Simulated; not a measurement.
**HfNbSe4: what a guessed cell relaxes into**

Aim: relax a trial structure of HfNbSe4 and see where it ends.

Computed with an electronic-structure code (DFT PBE, scalar-relativistic, plane waves, PAW, unless a step's input says otherwise).

1 further run of the same task is left out (set aside as unsound or not needed).

## 1. Starting point

The structure is tetragonal, space group I4/mmm (No. 139). Conventional cell: a = 6.186 Å, b = 6.186 Å, c = 8.186 Å, α = 90.00°, β = 90.00°, γ = 90.00°. Around Hf (site symmetry 4/mmm) lie 2 Se at 1.95 Å. Nb (site symmetry 4/mmm) has 2 Se at 2.14 Å as nearest neighbours. Se (site symmetry -4m2) has 4 Se at 3.09 Å as nearest neighbours. Se (site symmetry 4mm) has 1 Hf at 1.95 Å and 1 Nb at 2.14 Å as nearest neighbours.

Coordinates:

```
CELL_PARAMETERS angstrom
-3.09276 3.09276 4.09320
3.09276 -3.09276 4.09320
3.09276 3.09276 -4.09320
ATOMIC_POSITIONS crystal
Hf 0.00000 0.00000 0.00000
Nb 0.50000 0.50000 0.00000
Se 0.25000 0.75000 0.50000
Se 0.75000 0.25000 0.50000
Se 0.23871 0.23871 0.00000
Se 0.76129 0.76129 0.00000
```

Recipe of the guess: random cell by space group and Wyckoff sites (I4/mmm, No. 139). The dimensions are guesses.

## 2. Probe: one point on a coarse mesh

input.yaml

```yaml
crystal:
  lattice:
    - [-3.09275772, 3.09275772, 4.09320118]
    - [3.09275772, -3.09275772, 4.09320118]
    - [3.09275772, 3.09275772, -4.09320118]
  atoms:
    - { symbol: Hf, position: [0.0, 0.0, 0.0] }
    - { symbol: Nb, position: [0.5, 0.5, 0.0] }
    - { symbol: Se, position: [0.25, 0.75, 0.5] }
    - { symbol: Se, position: [0.75, 0.25, 0.5] }
    - { symbol: Se, position: [0.2387148, 0.2387148, 0.0] }
    - { symbol: Se, position: [0.7612852, 0.7612852, 0.0] }
basis:
  ecutwfc: 420
kpoints:
  mp_grid: { grid: [4, 4, 4] }
hamiltonian:
  xc: pbe
scf:
  occupations: { method: gaussian, width: 0.1 }
  lower_state_search: "off"
output:
  forces: true
  stress: true
  eigenvalues: true
```

On the command line:

```bash
dft run input.yaml --threads 1 --pin off --max-ram 2560MiB --backend cpu --events-out ev --progress --plain --runs-dir out
```

The log of the run (excerpt; [...] marks lines left out):

```text
[...]
SCF converged after 10 iterations
Free energy (F): -42135.662948 eV
[...]
E sigma→0 (E₀):  -42135.642323 eV
Entropy (-TS):   -0.041250 eV (-6.875 meV/atom)
Fermi energy:    9.845364 eV
[...]
--- Forces (eV/Å), atoms counted from 1 ---
  atom   1  Hf     0.00000000     0.00000000     0.00000000
  atom   2  Nb     0.00000000     0.00000000     0.00000000
  atom   3  Se     0.00000000    -0.00000000     0.00000000
  atom   4  Se     0.00000000     0.00000000     0.00000000
  atom   5  Se    -0.00000000     0.00000000    11.08458977
  atom   6  Se    -0.00000000     0.00000000   -11.08458977
[...]
--- Stress (GPa, compression-positive) ---
       -3.612322       0.000000       0.000000
        0.000000      -3.612322      -0.000000
        0.000000       0.000000     104.570259
  P = ⅓ Tr σ = 32.4485 GPa (324.485 kbar)
--- Band table (eV; the first three rows and the last of 13) ---
[...]
```

Wall time 7.9 s (1 thread of Intel Xeon at 2.70GHz, shared host); peak memory 0.53 GiB.

Read-out: pressure 32.4 GPa, largest force 11.08 eV/Å, gap on this mesh none (metal). A guess like this is first relaxed loosely on the coarse mesh.

## 3. Coarse relaxation

input.yaml, as its differences from that of step 2:

```diff
@@ -25 +25,9 @@
   eigenvalues: true
+  populations: true
+magnetization:
+  spin_polarized: true
+relax:
+  adjacent_minimum: "off"
+  f_tol: 0.04
+  max_steps: 70
+  cell: { stress_tol: 0.4 }
```

On the command line:

```bash
dft run input.yaml --threads 1 --pin off --max-ram 2560MiB --backend cpu --events-out ev --progress --plain --runs-dir out
```

The log of the run:

```text
Warning: RAYON_NUM_THREADS=1 ignored (pool sized by the plan → 1); use --threads N
Engine: dft, x86_64-unknown-linux-gnu
Pseudopotentials: kind: paw
Pseudopotential: Hf, paw, valence charge 26, recommended cutoff 420 eV (normal), Hf.paw
Pseudopotential: Nb, paw, valence charge 13, recommended cutoff 420 eV (normal), Nb.paw
Pseudopotential: Se, paw, valence charge 16, recommended cutoff 420 eV (normal), Se.paw
Functional definition: PBE
  parameter kappa = 0.804
  parameter beta = 0.06672455060314922
  exchange = pbe_x(kappa = kappa, mu = beta*pi^2/3)
  correlation = pbe_c(beta = beta)
Crystal: 6 atoms, lattice volume = 156.608 Å³
Basis set: ecut = 420 eV, 3029 PW (Γ), exchange–correlation on 90×90×90 points (8 copies of the dense FFT grid, shifted against one another)
Bands: 62, of which v1, the nominal top of the filled ones, is band 52 counted from 1 (51 counted from 0)
Symmetry: 16 space group operations
Space group: I4/mmm (ITA 139), of the structure as read, at distance tolerance 5.4e-5 Å
k-points: 13 of 64
Non-local potential: Hf, projectors of the file, l = 0: 3, l = 1: 2, l = 2: 2, l = 3: 3
Non-local potential: Nb, projectors of the file, l = 0: 3, l = 1: 2, l = 2: 2, l = 3: 1
Non-local potential: Se, projectors of the file, l = 0: 2, l = 1: 2, l = 2: 3, l = 3: 1
PAW form: soft (Blöchl's): semilocal exchange-correlation on the pseudo side does not see the compensation charge
PAW one-centre angular grid: Hf, 590 points (default); XC on 64 Gauss nodes
PAW one-centre angular grid: Nb, 590 points (default); XC on 64 Gauss nodes
PAW one-centre angular grid: Se, 590 points (default); XC on 64 Gauss nodes
Initial density: superposition of atomic densities (chi_scale 0.1, normalization cell, long waves kept (reshape's long-wave potential 0.00 eV rms))
Initial wavefunctions: pseudopotential atomic-orbital guess
Functional: x = pbe(κ = 0.804, μ = 0.2195149727645171), c = pbe(β = 0.06672455060314922)
SCF iter   1: F=—  HF=-42157.909713 eV  |F-HF|=—  |Δ(HF+E_count)|=         —  Δρ=9.64e-2 (↑9.64e-2 ↓9.64e-2)  dr2=1.98e2  dr2_m=0.00e0  M=0.000 μB ∫|m|=0.000 μB  β_m=0.30  ethr=3.10e-3  ⟨swp⟩=5.5  Hψ=3244  notcnv=0
preconditioner: auto → Kerker (q_TF=auto, 2.544 Å⁻¹)  [metal: Δε(μ)=0.125 eV  Ē_g=7.618 eV  σ=0.100 eV  W_gap=0.49  n_scr=50 (ndim 8)  ℏωp=17.0 eV  f_vac=0.002  D(μ)=2.28/eV (n_scr^D=14)]
spin=Collinear: Kerker preconditioning applied to the charge; magnetization (m = ρ↑ − ρ↓) channel mixes plain (no charge-response kernel on spin).
SCF iter   2: F=—  HF=-42139.120389 eV  |F-HF|=—  |Δ(HF+E_count)|=    1.88e1  Δρ=3.13e-2 (↑3.13e-2 ↓3.13e-2)  dr2=1.36e1  dr2_m=0.00e0  M=0.000 μB ∫|m|=0.000 μB  β_m=0.34  ethr=3.10e-3  ⟨swp⟩=3.7  Hψ=1976  notcnv=0  defer=30
SCF iter   3: F=—  HF=-42136.510671 eV  |F-HF|=—  |Δ(HF+E_count)|=    2.61e0  Δρ=1.91e-2 (↑1.91e-2 ↓1.91e-2)  dr2=3.70e0  dr2_m=0.00e0  M=0.000 μB ∫|m|=0.000 μB  β_m=0.39  ethr=3.10e-3  ⟨swp⟩=2.3  Hψ=1342  notcnv=0  defer=29
SCF iter   4: F=—  HF=-42129.067620 eV  |F-HF|=—  |Δ(HF+E_count)|=    7.44e0  Δρ=5.62e-2 (↑5.62e-2 ↓4.05e-2)  dr2=3.86e0  dr2_m=3.08e0  M=8.795 μB ∫|m|=8.902 μB  ethr=3.10e-3  ⟨swp⟩=2.5  Hψ=1519  notcnv=0  defer=29
Mixer restart at iter 4: flushing history
SCF iter   5: F=—  HF=-42134.475882 eV  |F-HF|=—  |Δ(HF+E_count)|=         —  Δρ=2.79e-2 (↑2.34e-2 ↓2.79e-2)  dr2=1.57e0  dr2_m=7.40e-1  M=3.799 μB ∫|m|=3.950 μB  β_m=0.39  ethr=3.10e-3  ⟨swp⟩=4.5  Hψ=2831  notcnv=0  defer=8
SCF iter   6: F=—  HF=-42134.934026 eV  |F-HF|=—  |Δ(HF+E_count)|=   4.58e-1  Δρ=2.28e-2 (↑2.06e-2 ↓2.28e-2)  dr2=3.96e-1  dr2_m=6.07e-1  M=2.661 μB ∫|m|=2.860 μB  β_m=0.62  ethr=1.52e-3  ⟨swp⟩=2.1  Hψ=2036  notcnv=0  defer=56
SCF iter   7: F=—  HF=-42135.448612 eV  |F-HF|=—  |Δ(HF+E_count)|=   5.15e-1  Δρ=1.19e-2 (↑1.10e-2 ↓1.19e-2)  dr2=8.38e-2  dr2_m=1.67e-1  M=2.204 μB ∫|m|=2.450 μB  β_m=0.81  ethr=3.85e-4  ⟨swp⟩=2.2  Hψ=3232  notcnv=0  defer=74
SCF iter   8: F=—  HF=-42135.716085 eV  |F-HF|=—  |Δ(HF+E_count)|=   2.67e-1  Δρ=3.95e-3 (↑2.58e-3 ↓3.95e-3)  dr2=2.69e-2  dr2_m=1.30e-2  M=1.443 μB ∫|m|=1.814 μB  β_m=0.90  ethr=8.14e-5  ⟨swp⟩=2.2  Hψ=3091  notcnv=0  defer=74
SCF iter   9: F=—  HF=-42135.741610 eV  |F-HF|=—  |Δ(HF+E_count)|=   2.55e-2  Δρ=2.34e-3 (↑1.69e-3 ↓2.34e-3)  dr2=8.27e-3  dr2_m=4.38e-3  M=1.249 μB ∫|m|=1.619 μB  β_m=0.78  ethr=2.62e-5  ⟨swp⟩=3.0  Hψ=3393  notcnv=0  defer=54
SCF iter  10: F=—  HF=-42135.738845 eV  |F-HF|=—  |Δ(HF+E_count)|=   2.76e-3  Δρ=1.61e-3 (↑1.61e-3 ↓1.29e-3)  dr2=6.87e-3  dr2_m=2.26e-3  M=1.191 μB ∫|m|=1.532 μB  β_m=0.89  ethr=8.03e-6  ⟨swp⟩=3.0  Hψ=3077  notcnv=0  defer=54
SCF iter  11: F=—  HF=-42135.741429 eV  |F-HF|=—  |Δ(HF+E_count)|=   2.58e-3  Δρ=1.01e-3 (↑1.01e-3 ↓7.81e-4)  dr2=2.67e-3  dr2_m=8.91e-4  M=1.165 μB ∫|m|=1.480 μB  β_m=0.89  ethr=6.67e-6  ⟨swp⟩=2.0  Hψ=2599  notcnv=0  defer=54
SCF iter  12: F=—  HF=-42135.742160 eV  |F-HF|=—  |Δ(HF+E_count)|=   7.31e-4  Δρ=3.85e-4 (↑3.85e-4 ↓3.30e-4)  dr2=1.04e-4  dr2_m=1.70e-4  M=1.134 μB ∫|m|=1.420 μB  β_m=0.86  ethr=2.60e-6  ⟨swp⟩=2.0  Hψ=2801  notcnv=0  defer=54
SCF iter  13: F=—  HF=-42135.742405 eV  |F-HF|=—  |Δ(HF+E_count)|=   2.45e-4  Δρ=1.19e-4 (↑1.19e-4 ↓6.85e-5)  dr2=6.74e-5  dr2_m=7.24e-6  M=1.110 μB ∫|m|=1.389 μB  β_m=0.93  ethr=1.01e-7  ⟨swp⟩=2.4  Hψ=2969  notcnv=0  defer=54
SCF iter  14: F=—  HF=-42135.742525 eV  |F-HF|=—  |Δ(HF+E_count)|=   1.20e-4  Δρ=4.09e-5 (↑4.09e-5 ↓2.68e-5)  dr2=1.02e-5  dr2_m=6.88e-7  M=1.108 μB ∫|m|=1.385 μB  β_m=0.92  ethr=6.54e-8  ⟨swp⟩=2.0  Hψ=2911  notcnv=0  defer=55
SCF iter  15: F=—  HF=-42135.742526 eV  |F-HF|=—  |Δ(HF+E_count)|=   9.58e-7  Δρ=1.54e-5 (↑1.37e-5 ↓1.54e-5)  dr2=1.08e-6  dr2_m=1.36e-7  M=1.109 μB ∫|m|=1.385 μB  β_m=0.84  ethr=9.93e-9  ⟨swp⟩=2.0  Hψ=2842  notcnv=0  defer=55
SCF iter  16: F=—  HF=-42135.742526 eV  |F-HF|=—  |Δ(HF+E_count)|=   8.02e-8  Δρ=6.97e-6 (↑6.97e-6 ↓6.36e-6)  dr2=3.31e-7  dr2_m=2.55e-8  M=1.109 μB ∫|m|=1.383 μB  β_m=0.92  ethr=1.05e-9  ⟨swp⟩=2.0  Hψ=2900  notcnv=0  defer=55
iter 17 did not close the SCF: its close was put off for a magnetic moment that had not settled (scf_convergence_deferred on its scf_iter line)
SCF iter  17: F=-42135.742526 eV  HF=-42135.742526 eV  |F-HF|=3.83e-8  |Δ(HF+E_count)|=   1.68e-7  Δρ=3.61e-6 (↑3.61e-6 ↓1.62e-6)  dr2=6.40e-8  dr2_m=3.76e-9  M=1.109 μB ∫|m|=1.383 μB  β_m=0.95  ethr=9.71e-11  ⟨swp⟩=9.9  Hψ=9554  notcnv=0
SCF iter  18: F=-42135.742526 eV  HF=-42135.742526 eV  |F-HF|=1.48e-8  |Δ(HF+E_count)|=   9.26e-9  Δρ=1.48e-6 (↑1.48e-6 ↓1.22e-6)  dr2=1.69e-8  dr2_m=5.81e-10  M=1.109 μB ∫|m|=1.383 μB  ethr=6.21e-11  ⟨swp⟩=3.8  Hψ=6637  notcnv=0
SCF 1 converged in 18 iterations: F = -42135.742526 eV  dr2 = 1.69e-8
relax step   1: F+E_penalty+E_count = -42135.74252627 eV  Δ(F+E_penalty+E_count) = +0.000e0 eV  max|allowed force component| = 1.104e1 eV/Å  Δτ_max = 0.0000 Å  P = +32.936 GPa  Ω = 156.608 Å³  (18 SCF iters, dr2 threshold 1.00e-7 eV, accepted)
[... from here on, the SCF cycles and remarks between the steps are left out ...]
relax step   2: F+E_penalty+E_count = -42140.97515606 eV  Δ(F+E_penalty+E_count) = -5.233e0 eV  max|allowed force component| = 7.985e-1 eV/Å  Δτ_max = 0.1055 Å  P = +19.302 GPa  Ω = 163.663 Å³  energy of the carried Pulay correction = -2.597e-3 eV  (13 SCF iters, dr2 threshold 6.00e-7 eV, accepted)
relax step   3: F+E_penalty+E_count = -42143.27321074 eV  Δ(F+E_penalty+E_count) = -2.298e0 eV  max|allowed force component| = 1.964e0 eV/Å  Δτ_max = 0.0181 Å  P = +8.866 GPa  Ω = 169.768 Å³  energy of the carried Pulay correction = -4.754e-3 eV  (16 SCF iters, dr2 threshold 6.00e-7 eV, accepted)
relax step   4: F+E_penalty+E_count = -42144.66509325 eV  Δ(F+E_penalty+E_count) = -1.392e0 eV  max|allowed force component| = 9.263e-1 eV/Å  Δτ_max = 0.0206 Å  P = +2.492 GPa  Ω = 167.694 Å³  energy of the carried Pulay correction = -4.031e-3 eV  (18 SCF iters, dr2 threshold 6.00e-7 eV, accepted)
relax step   5: F+E_penalty+E_count = -42145.28114748 eV  Δ(F+E_penalty+E_count) = -6.161e-1 eV  max|allowed force component| = 2.139e-1 eV/Å  Δτ_max = 0.0181 Å  P = +1.558 GPa  Ω = 155.771 Å³  energy of the carried Pulay correction = +3.159e-4 eV  (16 SCF iters, dr2 threshold 6.00e-7 eV, accepted)
relax step   6: F+E_penalty+E_count = -42145.34241379 eV  Δ(F+E_penalty+E_count) = -6.127e-2 eV  max|allowed force component| = 1.253e-1 eV/Å  Δτ_max = 0.0028 Å  P = +0.613 GPa  Ω = 156.577 Å³  energy of the carried Pulay correction = +1.195e-5 eV  (12 SCF iters, dr2 threshold 6.00e-7 eV, accepted)
relax step   7: F+E_penalty+E_count = -42145.38327968 eV  Δ(F+E_penalty+E_count) = -4.087e-2 eV  max|allowed force component| = 1.204e-1 eV/Å  Δτ_max = 0.0002 Å  P = +0.282 GPa  Ω = 156.034 Å³  energy of the carried Pulay correction = +2.165e-4 eV  (12 SCF iters, dr2 threshold 6.00e-7 eV, accepted)
relax step   8: F+E_penalty+E_count = -42145.45408229 eV  Δ(F+E_penalty+E_count) = -7.080e-2 eV  max|allowed force component| = 9.423e-2 eV/Å  Δτ_max = 0.0007 Å  P = +1.117 GPa  Ω = 148.955 Å³  energy of the carried Pulay correction = +2.953e-3 eV  (14 SCF iters, dr2 threshold 6.00e-7 eV, accepted)
relax step   9: F+E_penalty+E_count = -42145.45873191 eV  Δ(F+E_penalty+E_count) = -4.650e-3 eV  max|allowed force component| = 2.021e-1 eV/Å  Δτ_max = 0.0086 Å  P = -0.338 GPa  Ω = 153.095 Å³  energy of the carried Pulay correction = +1.338e-3 eV  (21 SCF iters, dr2 threshold 6.00e-7 eV, accepted)
relax step  10: F+E_penalty+E_count = -42145.46297209 eV  Δ(F+E_penalty+E_count) = -4.240e-3 eV  max|allowed force component| = 5.755e-2 eV/Å  Δτ_max = 0.0077 Å  P = +0.023 GPa  Ω = 152.591 Å³  energy of the carried Pulay correction = +1.532e-3 eV  (12 SCF iters, dr2 threshold 6.00e-7 eV, accepted)
relax step  11: F+E_penalty+E_count = -42145.46321865 eV  Δ(F+E_penalty+E_count) = -2.466e-4 eV  max|allowed force component| = 6.129e-3 eV/Å  Δτ_max = 0.0034 Å  P = +0.026 GPa  Ω = 152.698 Å³  energy of the carried Pulay correction = +1.491e-3 eV  (9 SCF iters, dr2 threshold 2.07e-7 eV, accepted)
relax step  12: F+E_penalty+E_count = -42145.49656196 eV  Δ(F+E_penalty+E_count) = -3.334e-2 eV  max|allowed force component| = 3.071e-3 eV/Å  Δτ_max = 0.0000 Å  P = +0.309 GPa  Ω = 152.698 Å³  stress off target by 9.26e-1 GPa  SCF on the basis re-selected at this cell (its energy is not comparable with the rows above)  (10 SCF iters)
relax step  13: F+E_penalty+E_count = -42145.49882832 eV  Δ(F+E_penalty+E_count) = -2.266e-3 eV  max|allowed force component| = 9.865e-3 eV/Å  Δτ_max = 0.0015 Å  P = +0.018 GPa  Ω = 153.242 Å³  energy of the carried Pulay correction = -6.332e-5 eV  (9 SCF iters, dr2 threshold 6.00e-7 eV, accepted)
relax step  14: F+E_penalty+E_count = -42145.49888503 eV  Δ(F+E_penalty+E_count) = -5.672e-5 eV  max|allowed force component| = 9.760e-3 eV/Å  Δτ_max = 0.0000 Å  P = +0.019 GPa  Ω = 153.242 Å³  stress off target by 3.28e-2 GPa  SCF on the basis re-selected at this cell (its energy is not comparable with the rows above)  (6 SCF iters)
basis re-selected at this cell: Δ(F+E_penalty+E_count) = -5.672e-5 eV, ΔP = +0.001 GPa vs the last step (what re-selecting the basis moved, of the pressure what is left beyond the Pulay correction that the steps carried, after the strain that the cell walked since its last selection, with what the two solves' SCF thresholds leave and, on support functions, any second-order correction that the steps lacked; it is no measure of the basis error at this ecutwfc). This SCF's stress stands 3.28e-2 GPa from its target on what of the cell is left free (relax.cell.stress_tol is 4.00e-1 GPa) and its largest allowed force component is 9.76e-3 eV/Å (relax.f_tol is 4.00e-2 eV/Å): within both
SCF converged after 6 iterations
Magnetization: 1.6264 μB (52.3132 up, 50.6868 down)
Absolute magnetization: 2.6294 μB (∫|ρ↑−ρ↓|, with the PAW one-centre terms)
Spin contamination: 0.3572 ħ² per cell (⟨S²⟩ above its minimum at these occupations)
Per-site moments (μB) at R_I (Å): [(-0.2024888819433147, 1.059975695986963), (1.2023376435576123, 1.0264177833742536), (0.013399030742793553, 1.1353871131008335), (0.013399030742793883, 1.1353871131008335), (-0.028104360355161735, 1.0264177833742536), (-0.028104360355162374, 1.0264177833742538)]
Free energy (F): -42145.498885 eV
Harris-Foulkes:  -42145.498885 eV  (|F-HF|=8.88e-10)
Internal energy: -42145.467216 eV  (E = F + TS)
E sigma→0 (E₀):  -42145.483050 eV
Entropy (-TS):   -0.031669 eV (-5.278 meV/atom)
Fermi energy:    10.847282 eV
--- Per-component energies (eV) ---
  E_band       = -1833.423363
  E_kinetic    = 1280.946770
  E_local      = -17450.459701  (includes V_loc(G=0)·N_el)
  E_nonlocal   = -3500.568371
  E_hartree    = 8254.736230
  E_xc         = -885.740063
  E_vxc        = -863.020565  (∫ρ·V_xc dr)
  E_paw        = -17647.108752  (= ΣΔE_a)
  E_vpaw       = 2190.205279  (= ΣTr[D̂ρ^β])
  E_aug_tail   = -0.002332  (compensation charges beyond the density's cutoff)
  E_ewald      = -12197.270996
  E_smearing   = -0.031669  (= −TS)
  E_closure    = -0.000000  (closes the sum)
  Σ components = -42145.498885   (vs F -42145.498885, Δ=0.00e0)
--- Forces (eV/Å), atoms counted from 1 ---
  atom   1  Hf    -0.00000000     0.00000000    -0.00000000
  atom   2  Nb     0.00000000     0.00000000     0.00000000
  atom   3  Se     0.00000000     0.00000000     0.00000000
  atom   4  Se     0.00000000     0.00000000     0.00000000
  atom   5  Se     0.00000000    -0.00000000     0.00975957
  atom   6  Se     0.00000000     0.00000000    -0.00975957
  max |Σ_I F_I| component: 1.08e-19 eV/Å
--- Stress (GPa, compression-positive) ---
        0.011988       0.000000       0.000000
        0.000000       0.011988      -0.000000
       -0.000000       0.000000       0.032846
  P = ⅓ Tr σ = 0.0189 GPa (0.189 kbar)
--- Band table (eV; the first three rows and the last of 26) ---
  k-point 0 ↑: bands = ["-52.6800", "-44.9461", "-38.1652", "-38.1650", "-38.1644", "-38.1642", "-38.0474", "-38.0474", "-38.0473", "-38.0473", "-38.0264", "-38.0238", "-37.7464", "-37.7459", "-37.7459", "-37.7447", "-37.6884", "-37.6884", "-37.6884", "-37.6884", "-37.6707", "-37.6702", "-21.3228", "-21.2216", "-21.2216", "-21.1998", "-21.0593", "-21.0593", "-5.2776", "-3.0160", "-2.7313", "-2.7313", "-2.7205", "-2.6803", "-2.6617", "-2.6617", "-2.5336", "-2.2733", "-0.3963", "3.5687", "3.5687", "5.0138", "5.7300", "5.8467", "5.8467", "7.5251", "8.3800", "9.7430", "10.1594", "10.5264", "10.5264", "11.3212", "12.0034", "12.0034", "12.0276", "12.0276", "12.2069", "12.6664", "12.8548", "12.8805", "12.8805", "13.9722"]
[... 3 lines left out ...]
--- Relaxed structure (12 steps of the walk, 12 accepted, 2 SCFs on fresh bases) ---
  F+E_penalty+E_count = -42145.49888503 eV   max|allowed force component| = 9.760e-3 eV/Å   (the final SCF, on the basis selected at the relaxed cell)
  cell:  # Å, volume = 153.2419 Å³
    - [-2.752153030554953, 2.752153030554953, 5.057923586330223]
    - [2.752153030554953, -2.752153030554953, 5.057923586330223]
    - [2.752153030554953, 2.752153030554953, -5.057923586330223]
  atoms:
    - { symbol: Hf, position: [5.672820735236348e-19, 5.672820735236353e-19, 4.516811436142036e-34] }
    - { symbol: Nb, position: [0.49999999999999994, 0.49999999999999994, 8.722121432672425e-34] }
    - { symbol: Se, position: [0.24999999999999997, 0.75, 0.5] }
    - { symbol: Se, position: [0.75, 0.24999999999999997, 0.5] }
    - { symbol: Se, position: [0.2540210431235367, 0.2540210431235367, 8.205088100687184e-35] }
    - { symbol: Se, position: [0.7459789568764632, 0.7459789568764632, -1.7103212868781885e-34] }
--- Löwdin populations: 6 sites ---
  site symbol       q [e]    m [muB]
     0     Hf     25.5929    -0.4785
     1     Nb     12.9057     2.1497
     2     Se     16.1464     0.0183
     3     Se     16.1464     0.0183
     4     Se     15.9337    -0.0511
     5     Se     15.9337    -0.0511
  spilling = 0.003312 (of n_electrons = 103.000000)
```

It took 7.4 min on 1 thread of Intel Xeon at 2.70GHz, shared host; peak memory 0.65 GiB.

The steps of the relaxation:

```csv
step,E - E(step 1) (eV/cell),largest force component (eV/Å),pressure (GPa),volume (Å³)
1,0.0000,11.0429,32.94,156.61
2,-5.2326,0.7985,19.30,163.66
3,-7.5307,1.9645,8.87,169.77
4,-8.9226,0.9263,2.49,167.69
5,-9.5386,0.2139,1.56,155.77
6,-9.5999,0.1253,0.61,156.58
7,-9.6408,0.1204,0.28,156.03
8,-9.7116,0.0942,1.12,148.96
9,-9.7162,0.2021,-0.34,153.09
10,-9.7204,0.0576,0.02,152.59
11,-9.7207,0.0061,0.03,152.70
12,-9.7540,0.0031,0.31,152.70
13,-9.7563,0.0099,0.02,153.24
14,-9.7564,0.0098,0.02,153.24
```

Step 1 is the start. Steps 12, 14 each repeat the geometry before them on a plane-wave basis chosen anew, so the energy can jump there without any move.

Lengths and angles in the start's conventional setting:

|  | before | after | change |
| --- | --- | --- | --- |
| a (Å) | 6.186 | 5.504 | -11.0 % |
| b (Å) | 6.186 | 5.504 | -11.0 % |
| c (Å) | 8.186 | 10.116 | +23.6 % |
| volume (Å³/atom) | 26.10 | 25.54 | -2.1 % |
| shortest distance (Å) | 1.954 | 2.488 | +27.3 % |
| space group (0.01 Å) | I4/mmm | I4/mmm | same |

The run keeps the 16 symmetry operations of the start, so it could not have lowered the symmetry.

Site by site:

```csv
atom,moment in the atom's sphere (μB),Löwdin electrons
Hf1,-0.20,25.59
Nb2,1.20,12.91
Se3,0.01,16.15
Se4,0.01,16.15
Se5,-0.03,15.93
Se6,-0.03,15.93
```

The Löwdin counts miss 0.34 of the 103 electrons, which the atomic orbitals do not span, so they are no charges.

[end of part 1 of 2]
